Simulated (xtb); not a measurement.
# GFN2-xTB run of C3H8AlN (SMILES CCC#[N+][AlH3-])

We compute a structure relaxation of C3H8AlN. 

Program for the calculation: xtb 6.7.1.

1 further run of the same task is left out (set aside as unsound or not needed).

**1. The system as given**

The species is C3H8AlN (13 atoms), meant as a singlet with charge 0. As SMILES, `CCC#[N+][AlH3-]`. All atoms were displaced at random from a relaxed shape. The run starts from this shape.

Bond lengths: C1–C2 1.631 Å, C2–C3 1.446 Å, C3–N4 1.121 Å, N4–Al5 2.021 Å, C1–H6 1.067 Å, C1–H7 1.036 Å, C1–H8 1.153 Å, C2–H9 1.108 Å, C2–H10 1.191 Å, Al5–H11 1.524 Å, Al5–H12 1.675 Å, Al5–H13 1.515 Å. Some angles: C1–C2–C3 113.0°, C2–C3–N4 175.2°, C3–N4–Al5 176.6°, C1–C2–H9 109.6°, C1–C2–H10 107.0°, C3–C2–H9 108.1°, C3–C2–H10 112.0°, C2–C1–H6 106.3°, C2–C1–H7 107.4°, C2–C1–H8 101.2°.

**2. A structure relaxation at GFN2-xTB**

input.inp

```
$chrg 0
$spin 0
$opt
   hessian=lindh-d2
$end
```

start.xyz

```xyz
13

C     -1.01223     1.90836     0.90615
C      0.39375     1.08838     1.01233
C      0.42210    -0.09523     0.18250
N      0.45247    -0.95556    -0.53574
Al     0.42010    -2.55762    -1.76769
H     -1.14742     2.13802    -0.12681
H     -0.97491     2.67875     1.59817
H     -1.76733     1.09930     1.23040
H      0.56519     0.77775     2.06182
H      1.26390     1.85156     0.73082
H     -0.85313    -2.29091    -2.56200
H      0.29934    -3.69322    -0.54180
H      1.81705    -2.34638    -2.31515
```

Run with:

```console
$ xtb start.xyz --input input.inp --gfn2 --opt normal | tee run.log
```

The log of the run:

```text
* xtb version 6.7.1
   ID    Z sym.   atoms
    1    6 C      1-3
    2    7 N      4
    3   13 Al     5
    4    1 H      6-13

           -------------------------------------------------
          |                Calculation Setup                |
           -------------------------------------------------

          program call               : xtb start.xyz --input input.inp --gfn2 --opt normal
          coordinate file            : start.xyz
          omp threads                :                     1

           -------------------------------------------------
          |                 G F N 2 - x T B                 |
           -------------------------------------------------

      * Hamiltonian:
        H0-scaling (s, p, d)           1.850000    2.230000    2.230000
        zeta-weighting                 0.500000
      * Dispersion:
        s8                             2.700000
        a1                             0.520000
        a2                             5.000000
        s9                             5.000000
      * Repulsion:
        kExp                           1.500000    1.000000
        rExp                           1.000000
      * Coulomb:
        alpha                          2.000000
        third order                    shell-resolved
        anisotropic                    true
        a3                             3.000000
        a5                             4.000000
        cn-shift                       1.200000
        cn-exp                         4.000000
        max-rad                        5.000000

          ...................................................
          :                      SETUP                      :
          :.................................................:
          :  # basis functions                  34          :
          :  # atomic orbitals                  33          :
          :  # shells                           19          :
          :  # electrons                        28          :
          :  max. iterations                   250          :
          :  Hamiltonian                  GFN2-xTB          :
          :  restarted?                      false          :
          :  GBSA solvation                  false          :
          :  PC potential                    false          :
          :  electronic temp.          300.0000000     K    :
          :  accuracy                    1.0000000          :
          :  -> integral cutoff          0.2500000E+02      :
          :  -> integral neglect         0.1000000E-07      :
          :  -> SCF convergence          0.1000000E-05 Eh   :
          :  -> wf. convergence          0.1000000E-03 e    :
          :  Broyden damping             0.4000000          :
          :  net charge                          0          :
          :  unpaired electrons                  0          :
          ...................................................

 iter      E             dE          RMSdq      gap      omega  full diag
   1    -14.5579680 -0.145580E+02  0.728E+00    5.24       0.0  T
   2    -14.6814857 -0.123518E+00  0.911E+00    3.97       1.0  T
   3    -14.6929645 -0.114788E-01  0.818E+00    3.79       1.0  T
[... 8 lines of this table left out ...]
  12    -14.7091785 -0.202780E-09  0.246E-04    2.26     112.7  T

   *** convergence criteria satisfied after 12 iterations ***

         #    Occupation            Energy/Eh            Energy/eV
      -------------------------------------------------------------
         1        2.0000           -0.7136657             -19.4198
       ...           ...                  ...                  ...
         8        2.0000           -0.5280762             -14.3697
         9        2.0000           -0.5104727             -13.8907
        10        2.0000           -0.5045515             -13.7295
[... 8 lines of this table left out ...]
        19                         -0.1176322              -3.2009
       ...                                ...                  ...
        33                          1.2859883              34.9935
      -------------------------------------------------------------
                  HL-Gap            0.0829638 Eh            2.2576 eV
             Fermi-level           -0.3187719 Eh           -8.6742 eV

 SCC (total)                   0 d,  0 h,  0 min,  0.018 sec
 SCC setup                      ...        0 min,  0.000 sec (  0.735%)
 Dispersion                     ...        0 min,  0.000 sec (  0.549%)
 classical contributions        ...        0 min,  0.000 sec (  0.184%)
 integral evaluation            ...        0 min,  0.002 sec (  9.854%)
 iterations                     ...        0 min,  0.011 sec ( 59.988%)
 molecular gradient             ...        0 min,  0.005 sec ( 26.870%)
 printout                       ...        0 min,  0.000 sec (  1.670%)

[... 3 lines left out ...]
         :: total energy             -14.459818682274 Eh    ::
[... 39 lines left out ...]
          :   energy convergence         0.5000000E-05 Eh   :
          :   grad. convergence          0.1000000E-02 Eh/α :
[... 26 lines left out ...]
 * total energy  :   -14.4598187 Eh     change       -0.1102549E-09 Eh
[... 16 lines left out ...]
 * total energy  :   -14.4784740 Eh     change       -0.1865531E-01 Eh
[... 16 lines left out ...]
 * total energy  :   -14.4807926 Eh     change       -0.2318588E-02 Eh
[... 16 lines left out ...]
 * total energy  :   -14.4812168 Eh     change       -0.4242661E-03 Eh
[... 18 lines left out ...]
 * total energy  :   -14.4812888 Eh     change       -0.7198109E-04 Eh
[... 18 lines left out ...]
 * total energy  :   -14.4813227 Eh     change       -0.3390018E-04 Eh
[... 18 lines left out ...]
 * total energy  :   -14.4813362 Eh     change       -0.1348520E-04 Eh
[... 17 lines left out ...]
 * total energy  :   -14.4813470 Eh     change       -0.1083016E-04 Eh
[... 18 lines left out ...]
 * total energy  :   -14.4813537 Eh     change       -0.6679595E-05 Eh
[... 17 lines left out ...]
 * total energy  :   -14.4813600 Eh     change       -0.6250756E-05 Eh
[... 18 lines left out ...]
 * total energy  :   -14.4813857 Eh     change       -0.2573934E-04 Eh
[... 18 lines left out ...]
 * total energy  :   -14.4814074 Eh     change       -0.2166661E-04 Eh
[... 18 lines left out ...]
 * total energy  :   -14.4814378 Eh     change       -0.3041637E-04 Eh
[... 16 lines left out ...]
 * total energy  :   -14.4815234 Eh     change       -0.8556998E-04 Eh
[... 16 lines left out ...]
 * total energy  :   -14.4816549 Eh     change       -0.1315736E-03 Eh
[... 16 lines left out ...]
 * total energy  :   -14.4818983 Eh     change       -0.2433575E-03 Eh
[... 16 lines left out ...]
 * total energy  :   -14.4820066 Eh     change       -0.1083175E-03 Eh
[... 16 lines left out ...]
 * total energy  :   -14.4819791 Eh     change        0.2747110E-04 Eh
[... 16 lines left out ...]
 * total energy  :   -14.4822065 Eh     change       -0.2273169E-03 Eh
[... 18 lines left out ...]
 * total energy  :   -14.4822406 Eh     change       -0.3411554E-04 Eh
[... 27 lines left out ...]
 * total energy  :   -14.4823048 Eh     change       -0.6426741E-04 Eh
[... 18 lines left out ...]
 * total energy  :   -14.4823276 Eh     change       -0.2270763E-04 Eh
[... 18 lines left out ...]
 * total energy  :   -14.4823558 Eh     change       -0.2826086E-04 Eh
[... 18 lines left out ...]
 * total energy  :   -14.4823664 Eh     change       -0.1062782E-04 Eh
[... 18 lines left out ...]
 * total energy  :   -14.4823805 Eh     change       -0.1403330E-04 Eh
[... 18 lines left out ...]
 * total energy  :   -14.4823922 Eh     change       -0.1173288E-04 Eh
[... 18 lines left out ...]
 * total energy  :   -14.4824094 Eh     change       -0.1718162E-04 Eh
[... 18 lines left out ...]
 * total energy  :   -14.4824259 Eh     change       -0.1650884E-04 Eh
[... 18 lines left out ...]
 * total energy  :   -14.4824409 Eh     change       -0.1499347E-04 Eh
[... 18 lines left out ...]
 * total energy  :   -14.4824544 Eh     change       -0.1352546E-04 Eh
[... 18 lines left out ...]
 * total energy  :   -14.4824627 Eh     change       -0.8285757E-05 Eh
[... 18 lines left out ...]
 * total energy  :   -14.4824664 Eh     change       -0.3720862E-05 Eh
[... 4 lines left out ...]
   *** GEOMETRY OPTIMIZATION CONVERGED AFTER 32 ITERATIONS ***
[... 2 lines left out ...]
 total energy gain   :        -0.0226477 Eh      -14.2117 kcal/mol
[... 15 lines left out ...]
 final structure:
[... 36 lines left out ...]
          |                Final Singlepoint                |
[... 18 lines left out ...]
          :  -> SCF convergence          0.1000000E-05 Eh   :
          :  -> wf. convergence          0.1000000E-03 e    :
[... 10 lines left out ...]
   *** convergence criteria satisfied after 3 iterations ***
[... 16 lines left out ...]
 SCC (total)                   0 d,  0 h,  0 min,  0.013 sec
 SCC setup                      ...        0 min,  0.000 sec (  1.371%)
 Dispersion                     ...        0 min,  0.000 sec (  0.789%)
 classical contributions        ...        0 min,  0.000 sec (  0.278%)
 integral evaluation            ...        0 min,  0.002 sec ( 18.841%)
 iterations                     ...        0 min,  0.003 sec ( 27.272%)
 molecular gradient             ...        0 min,  0.006 sec ( 49.248%)
 printout                       ...        0 min,  0.000 sec (  1.962%)

         :::::::::::::::::::::::::::::::::::::::::::::::::::::
         ::                     SUMMARY                     ::
         :::::::::::::::::::::::::::::::::::::::::::::::::::::
         :: total energy             -14.482466421800 Eh    ::
         :: gradient norm              0.000580139306 Eh/a0 ::
         :: HOMO-LUMO gap              2.370477942949 eV    ::
         ::.................................................::
         :: SCC energy               -14.726317756826 Eh    ::
         :: -> isotropic ES            0.046102237214 Eh    ::
         :: -> anisotropic ES          0.006589462681 Eh    ::
         :: -> anisotropic XC          0.015030944705 Eh    ::
         :: -> dispersion             -0.007353144470 Eh    ::
         :: repulsion energy           0.243851335026 Eh    ::
         :: add. restraining           0.000000000000 Eh    ::
         :: total charge              -0.000000000000 e     ::
         :::::::::::::::::::::::::::::::::::::::::::::::::::::

           -------------------------------------------------
          |                Property Printout                |
           -------------------------------------------------

    * Orbital Energies and Occupations

         #    Occupation            Energy/Eh            Energy/eV
      -------------------------------------------------------------
         1        2.0000           -0.7088105             -19.2877
         2        2.0000           -0.6892083             -18.7543
         3        2.0000           -0.6368891             -17.3306
[... 21 lines of this table left out ...]
        25                          0.1200666               3.2672
       ...                                ...                  ...
        33                          1.1363073              30.9205
      -------------------------------------------------------------
                  HL-Gap            0.0871135 Eh            2.3705 eV
             Fermi-level           -0.3232728 Eh           -8.7967 eV

     #   Z          covCN         q      C6AA      α(0)
     1   6 C        3.761    -0.104    22.540     6.768
     2   6 C        3.802    -0.047    21.416     6.589
     3   6 C        1.921     0.151    27.436     8.459
[... 9 lines of this table left out ...]
    13   1 H        0.879    -0.197    10.657     5.111

 Mol. C6AA /au·bohr⁶  :       2128.025517
 Mol. C8AA /au·bohr⁸  :      64251.961327
 Mol. α(0) /au        :         75.981238

Wiberg/Mayer (AO) data.
largest (>0.10) Wiberg bond orders for each atom

 ---------------------------------------------------------------------------
     #   Z sym  total        # sym  WBO       # sym  WBO       # sym  WBO
 ---------------------------------------------------------------------------
     1   6 C    3.982 --     6 H    0.986     8 H    0.985     7 H    0.981
                             2 C    0.972
     2   6 C    3.985 --     3 C    1.088     1 C    0.972    10 H    0.931
                             9 H    0.927
     3   6 C    3.929 --     4 N    2.703     2 C    1.088
     4   7 N    3.385 --     3 C    2.703     5 Al   0.498
     5  13 Al   3.202 --    13 H    0.891    12 H    0.869    11 H    0.867
                             4 N    0.498
     6   1 H    0.996 --     1 C    0.986
     7   1 H    0.995 --     1 C    0.981
     8   1 H    0.995 --     1 C    0.985
[... 4 lines of this table left out ...]
    13   1 H    0.960 --     5 Al   0.891
 ---------------------------------------------------------------------------

Topologies differ in total number of bonds
Writing topology from bond orders to xtbtopo.mol

molecular dipole:
                 x           y           z       tot (Debye)
 q only:        0.002       2.407       1.676
   full:       -0.011       2.560       1.856       8.036
molecular quadrupole (traceless):
                xx          xy          yy          xz          yz          zz
 q only:        4.125       1.932      -4.395       1.379      -3.996       0.269
  q+dip:        3.150       2.626      -4.336       1.527      -4.163       1.186
   full:        3.335       4.753      -2.974       3.057      -3.633      -0.360

           -------------------------------------------------
          |                Geometry Summary                 |
           -------------------------------------------------

      molecular mass/u    :       85.0839754
   center of mass at/Å    :        0.2930951      -0.4839809      -0.3343703
  moments of inertia/u·Å² :        0.4572755E+02   0.3236978E+03   0.3527146E+03
rotational constants/cm⁻¹ :        0.3686538E+00   0.5207831E-01   0.4779397E-01

 * 11 selected distances

     #   Z          #   Z                                           value/Å
     1   6 C        2   6 C                                       1.5339463
     2   6 C        3   6 C                                       1.4273840
     3   6 C        4   7 N                                       1.1474400
     1   6 C        6   1 H                                       1.0867561
     1   6 C        7   1 H                                       1.0866491 (min)
     1   6 C        8   1 H                                       1.0870452
     2   6 C        9   1 H                                       1.0942383
     2   6 C       10   1 H                                       1.0940685
     5  13 Al      11   1 H                                       1.5779183 (max)
     5  13 Al      12   1 H                                       1.5752862
     5  13 Al      13   1 H                                       1.5590647

 * 4 distinct bonds (by element types)

   Z      Z             #   av. dist./Å        max./Å        min./Å
   1 H    6 C           5     1.0897514     1.0942383     1.0866491
   6 C    6 C           2     1.4806652     1.5339463     1.4273840
   6 C    7 N           1     1.1474400     1.1474400     1.1474400
   1 H   13 Al          3     1.5707564     1.5779183     1.5590647

optimized geometry written to: xtbopt.xyz

           -------------------------------------------------
          | TOTAL ENERGY              -14.482466421800 Eh   |
          | GRADIENT NORM               0.000580139306 Eh/α |
          | HOMO-LUMO GAP               2.370477942949 eV   |
           -------------------------------------------------

------------------------------------------------------------------------
------------------------------------------------------------------------
 total:
 * wall-time:     0 d,  0 h,  0 min,  0.559 sec
 *  cpu-time:     0 d,  0 h,  0 min,  0.551 sec
 * ratio c/w:     0.984 speedup
 SCF:
 * wall-time:     0 d,  0 h,  0 min,  0.018 sec
 *  cpu-time:     0 d,  0 h,  0 min,  0.018 sec
 * ratio c/w:     0.967 speedup
 ANC optimizer:
 * wall-time:     0 d,  0 h,  0 min,  0.521 sec
 *  cpu-time:     0 d,  0 h,  0 min,  0.514 sec
 * ratio c/w:     0.986 speedup
```

Standard error:

```text
normal termination of xtb
```

Run time: 0.61 s. Hardware: 1 thread of Intel Xeon at 2.50GHz (Skylake/Cascade Lake), shared host.

Step by step:

| step | energy from the first frame kept (eV) |
| --- | --- |
| 0 | 0.0000 |
| 2 | -0.5707 |
| 4 | -0.5842 |
| 6 | -0.5855 |
| 8 | -0.5860 |
| 10 | -0.5869 |
| 12 | -0.5883 |
| 14 | -0.5942 |
| 16 | -0.6038 |
| 18 | -0.6092 |
| 20 | -0.6119 |
| 22 | -0.6133 |
| 24 | -0.6139 |
| 26 | -0.6147 |
| 28 | -0.6156 |
| 30 | -0.6162 |
| 31 | -0.6163 |

After the run. Bond lengths: C1–C2 1.534 Å, C2–C3 1.427 Å, C3–N4 1.147 Å, N4–Al5 1.992 Å, C1–H6 1.087 Å, C1–H7 1.087 Å, C1–H8 1.087 Å, C2–H9 1.094 Å, C2–H10 1.094 Å, Al5–H11 1.578 Å, Al5–H12 1.575 Å, Al5–H13 1.559 Å. Some angles: C1–C2–C3 109.7°, C2–C3–N4 178.1°, C3–N4–Al5 142.2°, C1–C2–H9 110.5°, C1–C2–H10 110.8°, C3–C2–H9 108.1°, C3–C2–H10 109.2°, C2–C1–H6 110.6°, C2–C1–H7 109.5°, C2–C1–H8 110.3°.

**3. What came out**

At GFN2-xTB:

```
                      quantity          value
       total energy at the end   -14.48247 Eh
                 dipole moment         8.04 D
                   HOMO energy       -9.98 eV
                   LUMO energy       -7.61 eV
                 HOMO–LUMO gap        2.37 eV
             dispersion energy  -19.31 kJ/mol
mean polarisability (D4 model)     76.0 bohr³
```

What this shows: At the final geometry: Bond lengths: C1–C2 1.534 Å, C2–C3 1.427 Å, C3–N4 1.147 Å, N4–Al5 1.992 Å, C1–H6 1.087 Å, C1–H7 1.087 Å, C1–H8 1.087 Å, C2–H9 1.094 Å, C2–H10 1.094 Å, Al5–H11 1.578 Å, Al5–H12 1.575 Å, Al5–H13 1.559 Å. Some angles: C1–C2–C3 109.7°, C2–C3–N4 178.1°, C3–N4–Al5 142.2°, C1–C2–H9 110.5°, C1–C2–H10 110.8°, C3–C2–H9 108.1°, C3–C2–H10 109.2°, C2–C1–H6 110.6°, C2–C1–H7 109.5°, C2–C1–H8 110.3°. The optimisation took 32 steps and changed the energy by -0.616 eV.
